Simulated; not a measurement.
# GaGe3: the cost of one run

Method: DFT PBE, scalar-relativistic, plane waves, PAW.

## Step 1: The structure to begin with

It takes space group Fm-3m (No. 225, cubic). The conventional cell has a = 6.774 Å, b = 6.774 Å, c = 6.774 Å, α = 90.00°, β = 90.00°, γ = 90.00°. Around Ga (site symmetry m-3m) lie 8 Ge at 2.93 Å. Ge (site symmetry -43m) is surrounded by 4 Ga at 2.93 Å and 4 Ge at 2.93 Å. Ge (site symmetry m-3m) has 8 Ge at 2.93 Å as nearest neighbours.

Structure file:

```
Ga Ge
1.0
     0.00000    3.38717    3.38717
     3.38717    0.00000    3.38717
     3.38717    3.38717    0.00000
Ga Ge
1 3
Direct
  0.00000 0.00000 0.00000
  0.25000 0.25000 0.25000
  0.75000 0.75000 0.75000
  0.50000 0.50000 0.50000
```

The structure comes from the Materials Project (structure only).

## Step 2: A distortion that keeps the symmetry

What differs from the listed cell: strain xx, yy, zz, yz, xz, xy = -0.2, -0.2, -0.2, +0.0, +0.0, +0.0 %.

The input, input.yaml:

```yaml
crystal:
  lattice:
    - [0.0, 3.3817814045, 3.3817814045]
    - [3.3817814045, 0.0, 3.3817814045]
    - [3.3817814045, 3.3817814045, 0.0]
  atoms:
    - { symbol: Ga, position: [0.0, 0.0, 0.0] }
    - { symbol: Ge, position: [0.25, 0.25, 0.25] }
    - { symbol: Ge, position: [0.75, 0.75, 0.75] }
    - { symbol: Ge, position: [0.5, 0.5, 0.5] }
basis:
  ecutwfc: 420
kpoints:
  mp_grid: { grid: [12, 12, 12] }
hamiltonian:
  xc: pbe
scf:
  occupations: { method: gaussian, width: 0.1 }
output:
  forces: true
  stress: true
  eigenvalues: true
  populations: true
```

The run is started by

```sh
> dft run input.yaml --threads 1 --pin off --max-ram 1331MiB --backend cpu --events-out ev --progress --plain --runs-dir out
```

**Question.** How long does this run take on 1 thread of an x86-64 CPU, shared host, and how much memory does it need?

About 13 s, with a peak of 0.52 GiB.
